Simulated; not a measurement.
This script drives the program through its Python package.

`bde_ch5bgeo.py`
```python
"""Cost of removing each kind of hydrogen from CH5BGeO, fragments frozen."""

import logging
import sys

import dft as az

logging.basicConfig(stream=sys.stdout, format="%(levelname)s %(message)s")
logger = logging.getLogger("ch5bgeo")
logger.setLevel(logging.INFO)


def energy(molecule, charge=0, unpaired=0):
    calc = molecule.calculation().basis(gaussian="def2-SVP").correlation("mp2")
    if charge:
        calc = calc.charge(charge)
    if unpaired:
        calc = calc.spin("collinear", total=unpaired)
    report = calc.run().report
    if report["published_state_doubts"]:
        print("  doubts:", report["published_state_doubts"])
    return report["free_energy_ev"]

GEOMETRY = """
O    -1.20800    2.37010    0.73580
C    -0.94000    1.42590    0.08120
B     0.05020    0.40740    0.66230
Ge    0.68710   -1.21570   -0.38970
H    -1.35880    1.25640   -0.91980
H     0.54720    0.59860    1.74690
H     1.65540   -2.06360    0.43400
H    -0.60920   -2.06120   -0.68790
H     1.26460   -0.76420   -1.67990
"""

def without(molecule, index):
    rest = az.Crystal.molecule()
    for i, site in enumerate(molecule.cartesian_sites):
        if i != index:
            rest = rest.atom(site.symbol, site.position_ang)
    return rest

molecule = az.Crystal.molecule()
for line in GEOMETRY.strip().splitlines():
    symbol, *xyz = line.split()
    molecule = molecule.atom(symbol, [float(v) for v in xyz])

whole = energy(molecule, 0)
hydrogen = energy(az.Crystal.molecule().atom("H", (0, 0, 0)), 0, 1)
logger.info(f"E(molecule) = {whole:.5f} eV, E(H) = {hydrogen:.5f} eV")
for index in [4, 5, 8]:
    radical = energy(without(molecule, index), 0, 1)
    logger.info(f"H{index}: homolysis {96.485332 * (radical + hydrogen - whole):.1f} kJ/mol")
    anion = energy(without(molecule, index), -1)
    logger.info(f"H{index}: loss of a proton {96.485332 * (anion - whole):.1f} kJ/mol")
```

It is started by `python bde_ch5bgeo.py`. Estimate its wall time and peak memory on 1 thread of Arm Neoverse V1, on a shared host.

It took about 49 s, with a peak of 0.37 GiB, for 8 runs of the engine.

```console
$ python bde_ch5bgeo.py
INFO E(molecule) = -60296.89164 eV, E(H) = -13.58606 eV
INFO H4: homolysis 358.6 kJ/mol
INFO H4: loss of a proton 1580.5 kJ/mol
INFO H5: homolysis 428.3 kJ/mol
INFO H5: loss of a proton 1747.2 kJ/mol
INFO H8: homolysis 326.3 kJ/mol
INFO H8: loss of a proton 1468.8 kJ/mol
```

Total energies depend on the basis set; only differences at equal settings carry meaning. The geometry is a force-field or estimated start, not a minimum of this method, and the basis set is short of its limit. All parts are taken at fixed geometry, without zero-point energy. Anions want diffuse functions, which this basis lacks.
